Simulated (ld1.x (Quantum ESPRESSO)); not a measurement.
**An RRKJ potential for einsteinium, from input to tests**

Do these settings give a usable potential? It is generated, then checked for transferability, scattering, ghosts and hardness.

The numbers are computed with ld1.x (Quantum ESPRESSO) 7.5 (PBE, scalar-relativistic, spin-unpolarised reference atom).

1 further run of the same task is left out (it didn't finish).

## (1) Starting point

Typed settings, in words:

```json
{
  "element": "einsteinium (Es, Z = 99)",
  "type": "norm-conserving RRKJ (Kleinman–Bylander form)",
  "frozen core": "[Xe] 4f14 5d10",
  "valence charge": "21",
  "reference configuration": "5f11 6s2 6p6 6d0.5 7s1.5 7p0",
  "partial waves": "6s (bound): rc 1.80 bohr; 6d (bound): rc 2.55 bohr; 5f (bound): rc 1.25 bohr; 6p (bound): rc 1.90 bohr",
  "occupied shells without a wave": "7s",
  "local potential": "the p channel",
  "core correction": "not asked for"
}
```

An earlier all-electron run gives the scale for the radii.

All-electron outer shells of the reference configuration (PBE, scalar-relativistic, ld1.x):

```csv
shell,level (eV),outermost node (bohr),outermost maximum (bohr)
5p,-272.11,0.36,0.62
5d,-131.47,0.38,0.69
6s,-58.14,0.67,1.17
6p,-24.52,0.77,1.43
5f,-4.52,0.38,0.84
7s,-4.07,1.53,3.25
7p,-0.95,2.03,5.17
6d,-0.69,0.93,2.44
```

## (2) The generation run

The input, Es.in:

```
 &input
   title='Es', zed=99., rel=1, dft='PBE', iswitch=3,
   config='[Rn] 5f11 6d0.5 7s1.5 7p0',
   nld=4, rlderiv=2.75, eminld=-6.0, emaxld=5.0, deld=0.02
 /
 &inputp
   pseudotype=2, tm=.false., rho0=0.02, lloc=1,
   nlcc=.false.,
   file_pseudopw='Es.UPF', file_wfcaegen='ae.wfc', file_wfcncgen='nc.wfc', file_beta='beta', file_chi='chi'
 /
4
6S  1  0   2.00   0.00  1.80  1.80  0.0
6D  3  2   0.50   0.00  2.55  2.55  0.0
5F  4  3  11.00   0.00  1.25  1.25  0.0
6P  2  1   6.00   0.00  1.90  1.90  0.0
 &test
   configts(1)='5f11 6s2 6p6 6d0.5 7s1.5 7p0'
 /
```

The run is started by

```console
$ ld1.x < Es.in > Es.out
```

The output, Es.out (without the banner and most projector matrices):

```text
     Program LD1 v.7.5
     --------------------------- All-electron run ----------------------------

     Es
     scalar relativistic calculation

     atomic number is 99.00
     dft =PBE   lsd =0 sic =0 latt =0  beta=0.20 tr2=1.0E-14
     Exchange-correlation= PBE
                           (   1   4   3   4   0   0   0)
     mesh =1297 r(mesh) =  99.97100 a.u. xmin = -7.00 dx = 0.01250
     1 Ry =  13.60569312 eV, c = 137.03599908

     n l     nl                  e(Ry)          e(Ha)          e(eV)
     1 0     1S 1( 2.00)    -10243.9436     -5121.9718   -139375.9532
     2 0     2S 1( 2.00)     -1971.1822      -985.5911    -26819.3006
     2 1     2P 1( 6.00)     -1587.6331      -793.8166    -21600.8491
     3 0     3S 1( 2.00)      -509.0113      -254.5057     -6925.4521
     3 1     3P 1( 6.00)      -404.4695      -202.2347     -5503.0875
     4 0     4S 1( 2.00)      -135.0126       -67.5063     -1836.9406
     4 1     4P 1( 6.00)      -101.0210       -50.5105     -1374.4608
     3 2     3D 1(10.00)      -324.7254      -162.3627     -4418.1139
     5 0     5S 1( 2.00)       -30.8443       -15.4221      -419.6578
     5 1     5P 1( 6.00)       -20.0000       -10.0000      -272.1137
     4 2     4D 1(10.00)       -70.6461       -35.3231      -961.1895
     6 0     6S 1( 2.00)        -4.2729        -2.1365       -58.1362
     5 2     5D 1(10.00)        -9.6628        -4.8314      -131.4686
     4 3     4F 1(14.00)       -39.7310       -19.8655      -540.5679
     6 1     6P 1( 6.00)        -1.8021        -0.9011       -24.5193
     5 3     5F 1(11.00)        -0.3320        -0.1660        -4.5175
     6 2     6D 1( 0.50)        -0.0507        -0.0254        -0.6905
     7 0     7S 1( 1.50)        -0.2989        -0.1495        -4.0671
     7 1     7P 1( 0.00)        -0.0701        -0.0350        -0.9534

     final scf error:  1.3E-15 reached in  34 iterations

     Etot =  -67661.925770 Ry,  -33830.962885 Ha, -920587.398137 eV

     Ekin =   82665.188253 Ry,   41332.594126 Ha, 1124717.183321 eV
     Encl = -174153.513605 Ry,  -87076.756802 Ha,-2369479.262397 eV
     Eh   =   24907.486417 Ry,   12453.743208 Ha,  338883.616649 eV
     Exc  =   -1081.086835 Ry,    -540.543417 Ha,  -14708.935711 eV

     normalization and overlap integrals

     s(1S/1S) =  1.000000  <r> =   0.0122  <r2> =    0.0002  r(max) =   0.0070
     s(2S/2S) =  1.000000  <r> =   0.0510  <r2> =    0.0031  r(max) =   0.0431
     s(2P/2P) =  1.000000  <r> =   0.0487  <r2> =    0.0029  r(max) =   0.0375
     s(3S/3S) =  1.000000  <r> =   0.1320  <r2> =    0.0200  r(max) =   0.1215
     s(3P/3P) =  1.000000  <r> =   0.1382  <r2> =    0.0222  r(max) =   0.1262
     s(4S/4S) =  1.000000  <r> =   0.2837  <r2> =    0.0908  r(max) =   0.2705
     s(4P/4P) =  1.000000  <r> =   0.3093  <r2> =    0.1086  r(max) =   0.2952
     s(3D/3D) =  1.000000  <r> =   0.1262  <r2> =    0.0186  r(max) =   0.1046
     s(5S/5S) =  1.000000  <r> =   0.5772  <r2> =    0.3723  r(max) =   0.5515
     s(5P/5P) =  1.000000  <r> =   0.6550  <r2> =    0.4814  r(max) =   0.6172
     s(4D/4D) =  1.000000  <r> =   0.3197  <r2> =    0.1175  r(max) =   0.2952
     s(6S/6S) =  1.000000  <r> =   1.2756  <r2> =    1.8206  r(max) =   1.1675
     s(5D/5D) =  1.000000  <r> =   0.7578  <r2> =    0.6522  r(max) =   0.6907
     s(4F/4F) =  1.000000  <r> =   0.3100  <r2> =    0.1117  r(max) =   0.2541
     s(6P/6P) =  1.000000  <r> =   1.6357  <r2> =    3.0292  r(max) =   1.4260
     s(5F/5F) =  1.000000  <r> =   1.1624  <r2> =    1.7115  r(max) =   0.8436
     s(6D/6D) =  1.000000  <r> =   4.2613  <r2> =   24.1345  r(max) =   2.4409
     s(7S/7S) =  1.000000  <r> =   3.9065  <r2> =   17.4413  r(max) =   3.2540
     s(7P/7P) =  1.000000  <r> =   6.5705  <r2> =   50.4894  r(max) =   5.1675

     ------------------------ End of All-electron run ------------------------

     --------------------- Generating NC pseudopotential ---------------------

      Generating local pot.: lloc=1, matching radius rcloc =   1.9000

      Wfc   6S  rcut= 1.786  Estimated cut-off energy=       16.80 Ry
      Using 4 Bessel functions for this wfc, rho(0) = 0.020
      This function has    0 nodes for 0 < r <    1.786

      Wfc   6D  rcut= 2.534  Estimated cut-off energy=       35.78 Ry
      This function has    0 nodes for 0 < r <    2.534

      Wfc   5F  rcut= 1.258  Estimated cut-off energy=      186.78 Ry
      This function has    0 nodes for 0 < r <    1.258

     ------------------- End of pseudopotential generation -------------------

     [... the all-electron block is printed once more ...]


     Computing logarithmic derivative in   2.74876
     Message from routine compute phi:
     negative determinant

      ld=  -0.111573 f2ae -0.137654 faenor  0.467963

       Warning: n=3, l=1 expected 1 nodes, found 0
       Setting wfc to zero for this iteration
       (This warning will only be printed once per wavefunction)

     Computing logarithmic derivative in   2.74876
     Computing the partial wave expansion
     R is outside the sphere for l=    0 j= 0.00
       no projector for channel:   1
     R is outside the sphere for l=    2 j= 0.00
     R is outside the sphere for l=    3 j= 0.00

     ---------------------- Testing the pseudopotential ----------------------

     Es
     scalar relativistic calculation

     atomic number is 99.00   valence charge is 21.00
     dft =PBE   lsd =0 sic =0 latt =0  beta=0.20 tr2=1.0E-14
     mesh =1297 r(mesh) =  99.97100 xmin = -7.00 dx = 0.01250

     n l     nl             e AE (Ry)        e PS (Ry)    De AE-PS (Ry)
     4 3     5F   1(11.00)       -0.33203       -0.33203        0.00000
     1 0     6S   1( 2.00)       -4.27293       -4.27293       -0.00000
     2 1     6P   1( 6.00)       -1.80214       -1.80215        0.00001
     3 2     6D   1( 0.50)       -0.05075       -0.05075       -0.00000
     2 0     7S   1( 1.50)       -0.29893       -0.31898        0.02005  !
     3 1     7P   1( 0.00)       -0.07008       -0.07008        0.00000

     eps = 8.1E-15  iter = 19

     Etot =  -67661.925770 Ry,  -33830.962885 Ha, -920587.398137 eV
     Etotps =  -285.159960 Ry,    -142.579980 Ha,   -3879.798910 eV

     Ekin =     202.706416 Ry,     101.353208 Ha,    2757.961290 eV
     Encl =    -583.726760 Ry,    -291.863380 Ha,   -7942.007159 eV
     Ehrt =     270.040095 Ry,     135.020048 Ha,    3674.082669 eV
     Ecxc =     -27.708912 Ry,     -13.854456 Ha,    -376.998949 eV
     Epseu=    -146.470800 Ry,     -73.235400 Ha,   -1992.836761 eV

     ---------------------- End of pseudopotential test ----------------------
```

Wall time 3.2 s (1 thread, shared host). (Generation and the later configuration tests together.)

All-electron and pseudo partial waves u(r) = r·R(r), from the program's wave files:

```tsv
r (bohr)	5f AE	5f PS
0.128	-0.3597	0.0049
0.255	-0.4623	0.0656
0.382	0.0225	0.2544
0.510	0.5340	0.5599
0.638	0.8529	0.8606
0.765	0.9861	1.0312
0.893	1.0001	1.0472
1.020	0.9503	0.9712
1.148	0.8713	0.8739
1.275	0.7839	0.7839
1.402	0.6977	0.6977
1.530	0.6166	0.6166
1.658	0.5433	0.5433
1.785	0.4788	0.4788
1.912	0.4220	0.4220
2.040	0.3720	0.3720
2.168	0.3284	0.3284
2.295	0.2907	0.2907
2.422	0.2580	0.2580
2.550	0.2292	0.2292
2.678	0.2040	0.2040
2.805	0.1822	0.1822
2.932	0.1631	0.1631
3.060	0.1462	0.1462
3.188	0.1313	0.1313
3.315	0.1183	0.1183
```

(Continued in part 2 of 2.)
